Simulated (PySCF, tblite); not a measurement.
# C4H8BGa: geometry, infrared bands and NMR shifts

Aim: predict the infrared bands and NMR shifts of C4H8BGa (`BC#[C][Ga]([CH3])[CH3]`).

Computed with tblite 0.8.0 and PySCF 2.14.0, with density-fitted response routines of our own, on a single molecule in the gas phase. Atoms are numbered from 0 throughout.

## (1) The starting structure

14 atoms, charge 0, multiplicity 1; geometry from: force field or distance geometry start.

Bonds of the start (Å): B0–C1 1.55, C1–C2 1.18, C2–Ga3 2.03, Ga3–C4 1.97, Ga3–C5 2.07, B0–H6 1.20, B0–H7 1.19, C4–H8 1.13, C4–H9 1.13, C4–H10 1.09, C5–H11 1.10, C5–H12 1.13, C5–H13 1.10.

## (2) Optimising the geometry with GFN2-xTB

Job settings and geometry (Å):

```
{"job": {"kind": "relax", "xc": "GFN2-xTB", "basis": "xTB"}, "charge": 0, "multiplicity": 1}
B      3.857900     0.231200     0.360900
C      2.347500     0.095900     0.040800
C      1.191600    -0.003700    -0.183200
Ga    -0.791100    -0.112400    -0.586300
C     -1.537200    -1.834000     0.002700
C     -1.985800     1.581400    -0.633700
H      4.259600     1.362800     0.428800
H      4.612800    -0.663200     0.147900
H     -1.501500    -2.800200    -0.575000
H     -2.609700    -1.485600     0.048200
H     -1.201800    -1.975700     1.026500
H     -2.780900     1.651800     0.117900
H     -1.424200     2.560500    -0.605800
H     -2.437800     1.390800    -1.616800
```

Run with:

```console
OMP_NUM_THREADS=1 python probes_run.py task.json out
```

This one command runs all jobs of the session in turn.

Standard output:

```text
step      E/eV     max force
  0    -406.26274    5.519
  1    -406.08365    7.804
  2    -406.52139    1.904
  3    -406.58891    1.198
  4    -406.64403    1.246
  5    -406.71994    0.384
  6    -406.73556    0.361
  7    -406.76186    0.403
  8    -406.78027    0.507
  9    -406.80054    0.392
 10    -406.81359    0.272
 11    -406.82517    0.269
 12    -406.83424    0.245
 13    -406.84053    0.200
 14    -406.84513    0.147
 15    -406.84879    0.127
 16    -406.85129    0.146
 17    -406.85317    0.151
 18    -406.85484    0.138
 19    -406.85673    0.131
 20    -406.85896    0.164
 21    -406.86134    0.204
 22    -406.86368    0.199
 23    -406.86595    0.136
 24    -406.86797    0.123
 25    -406.86952    0.092
 26    -406.87058    0.109
 27    -406.87131    0.081
 28    -406.87193    0.068
 29    -406.87261    0.072
 30    -406.87351    0.093
 31    -406.87467    0.117
 32    -406.87578    0.088
 33    -406.87647    0.063
 34    -406.87683    0.060
 35    -406.87713    0.055
 36    -406.87761    0.072
 37    -406.87845    0.099
 38    -406.87979    0.122
 39    -406.88145    0.102
 40    -406.88298    0.087
 41    -406.88408    0.077
 42    -406.88483    0.062
 43    -406.88542    0.060
 44    -406.88587    0.045
 45    -406.88613    0.042
 46    -406.88629    0.034
 47    -406.88640    0.024
 48    -406.88653    0.040
 49    -406.88667    0.032
 50    -406.88681    0.029
 51    -406.88690    0.024
 52    -406.88694    0.018
 53    -406.88698    0.018
 54    -406.88701    0.018
 55    -406.88706    0.018
 56    -406.88709    0.015
 57    -406.88712    0.016
 58    -406.88713    0.017
 59    -406.88717    0.018
 60    -406.88724    0.030
 61    -406.88740    0.040
 62    -406.88763    0.041
 63    -406.88785    0.035
 64    -406.88803    0.029
 65    -406.88815    0.030
 66    -406.88830    0.040
 67    -406.88857    0.047
 68    -406.88891    0.051
 69    -406.88927    0.051
 70    -406.88966    0.078
 71    -406.88991    0.116
 72    -406.89080    0.087
 73    -406.89196    0.061
 74    -406.89294    0.155
 75    -406.89358    0.038
 76    -406.89391    0.039
 77    -406.89416    0.126
 78    -406.89451    0.066
 79    -406.89515    0.043
 80    -406.89595    0.129
 81    -406.89714    0.066
 82    -406.89779    0.155
 83    -406.89870    0.110
 84    -406.89955    0.112
 85    -406.90034    0.069
 86    -406.90106    0.067
 87    -406.90179    0.057
 88    -406.90118    0.180
 89    -406.90236    0.046
 90    -406.90254    0.045
 91    -406.90334    0.077
 92    -406.90368    0.057
 93    -406.90406    0.030
 94    -406.90413    0.030
 95    -406.90424    0.036
 96    -406.90433    0.039
 97    -406.90446    0.037
 98    -406.90458    0.034
 99    -406.90469    0.028
100    -406.90479    0.028
101    -406.90490    0.025
102    -406.90500    0.028
103    -406.90511    0.023
104    -406.90524    0.035
105    -406.90531    0.031
106    -406.90550    0.036
107    -406.90571    0.045
108    -406.90599    0.036
109    -406.90621    0.052
110    -406.90634    0.027
111    -406.90634    0.091
112    -406.90649    0.012
113    -406.90652    0.012
114    -406.90657    0.017
115    -406.90658    0.014
116    -406.90660    0.009
```

The steps of the relaxation: (not every step is listed) (the energy doesn't fall at every step)

```tsv
step	energy from step 0 (eV)	largest force (eV/Å)
0	0.0000	5.5185
1	0.1791	7.8037
2	-0.2586	1.9038
3	-0.3262	1.1980
4	-0.3813	1.2461
5	-0.4572	0.3838
6	-0.4728	0.3611
7	-0.4991	0.4029
8	-0.5175	0.5072
18	-0.5921	0.1376
28	-0.6092	0.0684
38	-0.6171	0.1220
48	-0.6238	0.0397
58	-0.6244	0.0172
68	-0.6262	0.0506
78	-0.6318	0.0655
88	-0.6384	0.1800
98	-0.6418	0.0340
108	-0.6432	0.0355
111	-0.6436	0.0912
112	-0.6438	0.0124
113	-0.6438	0.0124
114	-0.6438	0.0168
115	-0.6438	0.0143
116	-0.6439	0.0088
```

Distances of close pairs at the start and the end, largest changes first:

```tsv
bond	before (Å)	after (Å)	change (Å)
Ga3–C4	1.967	2.036	+0.069
B0–C1	1.550	1.496	-0.053
C2–Ga3	2.026	1.982	-0.044
C1–C2	1.182	1.224	+0.043
Ga3–C5	2.073	2.037	-0.037
C5–H12	1.129	1.093	-0.036
C4–H9	1.129	1.094	-0.034
C4–H8	1.126	1.094	-0.033
```

The end geometry stands in the next job.

## (3) Vibrational analysis with GFN2-xTB

Job settings and geometry (Å):

```
{"job": {"kind": "ir", "xc": "GFN2-xTB", "basis": "xTB"}, "charge": 0, "multiplicity": 1}
B      3.814194     0.345923     0.173217
C      2.331454     0.180110     0.057454
C      1.117737     0.049026    -0.036791
Ga    -0.852007    -0.092941    -0.206755
C     -1.696100    -1.900104     0.201698
C     -1.834347     1.594048    -0.787301
H      4.278263     0.699875     1.188041
H      4.495601     0.129354    -0.753288
H     -1.338050    -2.667042    -0.490927
H     -2.785652    -1.846394     0.117489
H     -1.445630    -2.232652     1.213118
H     -2.645406     1.829861    -0.092110
H     -1.158335     2.451853    -0.835133
H     -2.282400     1.458612    -1.775858
```

Standard output:

```text
mode    cm-1     km/mol
  1     -22.5      0.02
  2      51.6      0.01
  3      53.1      0.01
  4      74.4      1.05
  5      76.9      0.01
  6     109.3      2.73
  7     150.5      7.80
  8     167.2     13.11
  9     277.9      3.07
 10     295.0     14.35
 11     340.1     27.66
 12     475.8     37.37
 13     523.9     68.83
 14     575.9      0.66
 15     602.6     55.89
 16     620.5    140.74
 17     661.4    189.60
 18     792.2    171.04
 19     815.4     10.41
 20     974.2     32.57
 21    1179.4    120.99
 22    1257.1      2.74
 23    1265.9      2.12
 24    1437.1      0.26
 25    1438.7      0.26
 26    1447.2      0.73
 27    1448.1      0.99
 28    2137.6      5.53
 29    2623.4    179.51
 30    2655.3    120.49
 31    2932.7     18.52
 32    2934.7     13.78
 33    2937.4      2.84
 34    2939.1     41.69
 35    2944.8     36.79
 36    2947.4     36.45
```

The strongest bands and the atoms that carry them (share of the mass-weighted mode):

```tsv
cm⁻¹	km/mol	atoms
524	68.8	C4 30 %, C5 30 %, Ga3 25 %
603	55.9	H12 26 %, H9 23 %, H11 10 %
620	140.7	H13 22 %, H11 19 %, H10 17 %, H8 17 %
661	189.6	H9 25 %, H12 22 %, C4 10 %
792	171.0	H6 35 %, H7 34 %, B0 27 %
1179	121.0	H6 32 %, H7 32 %, B0 31 %
2623	179.5	H6 53 %, H7 43 %
2655	120.5	H7 49 %, H6 39 %, B0 11 %
```

## (4) Nuclear shieldings: PBE0/pcSseg-1

Settings changed since step 3:

```diff
@@ -1,2 +1,2 @@
-{"job": {"kind": "ir", "xc": "GFN2-xTB", "basis": "xTB"}, "charge": 0, "multiplicity": 1}
+{"job": {"kind": "nmr", "xc": "PBE0", "basis": "pcSseg-1"}, "charge": 0, "multiplicity": 1}
 B      3.814194     0.345923     0.173217
```

Method: GIAO PBE0/pcSseg-1 NMR shielding, non-relativistic, gas phase.

Standard output:

```text
coarse grid: 53096 points
cycle   1  E = -2106.0302179432  dE = -3.595e-01  |g| = 1.086e+00  |ddm| = 3.548e+00
cycle   2  E = -2105.9307014898  dE =  9.952e-02  |g| = 1.330e+00  |ddm| = 1.698e+00
cycle   3  E = -2106.1613280824  dE = -2.306e-01  |g| = 1.440e-01  |ddm| = 1.080e+00
cycle   4  E = -2106.1623105263  dE = -9.824e-04  |g| = 1.212e-01  |ddm| = 1.650e-01
cycle   5  E = -2106.1661155331  dE = -3.805e-03  |g| = 1.278e-02  |ddm| = 8.629e-02
cycle   6  E = -2106.1661542612  dE = -3.873e-05  |g| = 3.714e-03  |ddm| = 1.254e-02
cycle   7  E = -2106.1661579428  dE = -3.682e-06  |g| = 7.825e-04  |ddm| = 4.525e-03
final grid: 112312 points
cycle   8  E = -2106.1661770520  dE =  2.964e-08  |g| = 9.072e-04  |ddm| = 1.951e-03
cycle   9  E = -2106.1661767798  dE =  2.722e-07  |g| = 1.366e-03  |ddm| = 2.137e-03
cycle  10  E = -2106.1661772740  dE = -4.943e-07  |g| = 3.218e-04  |ddm| = 1.198e-03
cycle  11  E = -2106.1661773011  dE = -2.702e-08  |g| = 4.791e-05  |ddm| = 2.624e-04
cycle  12  E = -2106.1661773018  dE = -6.903e-10  |g| = 2.836e-06  |ddm| = 3.916e-05
converged SCF energy = -2106.1661773018

GIAO shielding tensors (ppm)
atom      isotropic    diamagn.    paramagn.     s11        s22        s33       span
  0 B       36.882     196.691    -159.809    -32.254      3.234    139.667    171.921
  1 C       49.589     258.984    -209.395    -52.362    -48.525    249.654    302.017
  2 C        0.980     271.094    -270.114    -69.637    -26.996     99.571    169.208
  3 Ga    1201.957    2638.445   -1436.488    882.503   1325.522   1397.847    515.345
  4 C      184.656     252.721     -68.066    168.476    190.319    195.172     26.696
  5 C      183.887     253.192     -69.305    166.746    188.799    196.116     29.370
  6 H       25.055      30.407      -5.352     20.661     27.139     27.367      6.706
  7 H       25.060      30.195      -5.135     20.672     27.131     27.377      6.705
  8 H       31.154      29.939       1.216     26.635     28.075     38.753     12.118
  9 H       30.970      28.995       1.974     26.128     28.884     37.897     11.769
 10 H       31.111      30.374       0.737     26.533     28.137     38.663     12.130
 11 H       31.136      29.421       1.715     26.671     28.312     38.425     11.754
 12 H       30.821      30.973      -0.151     25.778     28.655     38.031     12.253
 13 H       31.198      29.200       1.998     26.887     28.108     38.598     11.710
```

Wall time 88 s (1 thread of Intel Xeon at 2.50GHz, shared host); peak memory 0.81 GiB.

The references, computed at this level on geometries of the same kind, shield at (ppm): ¹H TMS 31.72, ¹³C TMS 186.9, ¹¹B BF3·OEt2 100.1. Their shielding less the atom's gives the shift. The references are single molecules in the gas phase. Atoms listed in one row are averaged.

```tsv
atoms	environment	σ (ppm)	δ (ppm)
C2	alkyne carbon	1.0	185.9
C1	alkyne carbon	49.6	137.3
C4, C5	methyl carbon bonded to Ga	184.3	2.7
H6, H7	hydrogen on a boron bonded to C	25.06	6.66
H8, H9, H10, H11, H12, H13	hydrogen on a methyl carbon bonded to Ga	31.06	0.65
B0	boron bonded to C, 2 H	36.9	63.2
Ga3	Ga bonded to 3 C	1202	–
```

The run also stored atomic charges by several schemes (e):

```tsv
atoms	Mulliken	IAO	Hirshfeld	ESP fit
B0	0.16	0.00	0.14	0.39
C1	-0.22	-0.12	-0.12	-0.09
C2	-0.35	-0.26	-0.18	-0.50
Ga3	0.96	0.83	0.52	1.02
C4, C5	-0.68	-0.71	-0.24	-0.85
```

Mayer bond orders: B0–C1 1.19, C1–C2 2.47, C2–Ga3 0.72, Ga3–C4 0.91, Ga3–C5 0.91.

The fields below are evaluated on a grid from the run's orbitals.

Frontier orbitals at PBE0/pcSseg-1, with the share of their density that lies nearest to each atom:

```tsv
orbital	energy (eV)	lies on
HOMO	-7.71	C2 48 %; C1 31 %; H6, H7 about 8 % each
LUMO	-2.10	B0 42 %; C2 26 %; H6, H7 about 10 % each
```

ELF in a plane through or near 8 of the atoms.

Ten even steps from '0' (0.00) to '9' (1.00):
```
0000000000000000000000000000
0000000000000000000000000000
0000000000000000000000000000
0000000000000000000000000000
0000000000000000231100000000
0000000000000002565674000000
0000000023210004577999000000
0000010256544126858999000000
0000221587866521486786000000
0001447382843715621000000000
0001442481814726521000000000
0000121477756321473100000000
0000000155432127865200000000
0000000012100027576510000000
0000000000000299955300000000
0000000000000499951100000000
0000000000000058710000000000
0000000000000001100000000000
0000000000000000000000000000
0000000000000000000000000000
```
The map spans 14.0 Å across and 10.5 Å up, centred on the molecule. Atoms in the plane (x, y in Å): B0 (-3.8, 0.0), C1 (-2.3, 0.1), C2 (-1.1, 0.1), Ga3 (0.9, 0.0), C4 (1.8, 1.8), C5 (1.7, -1.8), H9 (2.9, 1.6), H12 (1.0, -2.6).

On the surface of density 0.002 e/bohr³ the electrostatic potential runs from -0.82 V near C1 to 2.39 V near Ga3.

## (5) What came out

| quantity | value |
| --- | --- |
| strongest single infrared mode (GFN2-xTB) | 661 cm⁻¹, 190 km/mol |
| zero-point energy (GFN2-xTB) | 60.3 kcal/mol |
| ¹³C shifts against TMS (PBE0/pcSseg-1, means over atoms taken as alike) | 185.9, 137.3, 2.7 ppm |
| ¹H shifts against TMS (PBE0/pcSseg-1, means over atoms taken as alike) | 6.66, 0.65 ppm |
| ¹¹B shifts against BF3·OEt2 (PBE0/pcSseg-1) | 63.2 ppm |
| shieldings of Ga (PBE0/pcSseg-1) | Ga3 1202.0 ppm |
| surface potential, least and greatest | -0.82 V and 2.39 V |

The optimisation took 116 steps and gained 0.644 eV; among the close pairs (by a distance rule), Ga3–C4 changed most, from 1.967 to 2.036 Å. The lowest mode is imaginary (22i cm⁻¹), so the xTB geometry is not a minimum. The strongest single mode, at 661 cm⁻¹, is spread over many atoms; the largest shares are those of H9, H12. Unscaled tight-binding wavenumbers are off by several per cent, some by more. Its intensities can rank the bands wrongly. At PBE0/pcSseg-1: The widest tensor belongs to Ga3: span 515 ppm, with a paramagnetic part of -1436 ppm. At PBE0/pcSseg-1, counted by nearest atom on the grid, the HOMO lies on C2 48 %; C1 31 %, the LUMO on B0 42 %; C2 26 %. Spin-orbit coupling is left out, which matters for shieldings and couplings at and beside the heavy atoms.
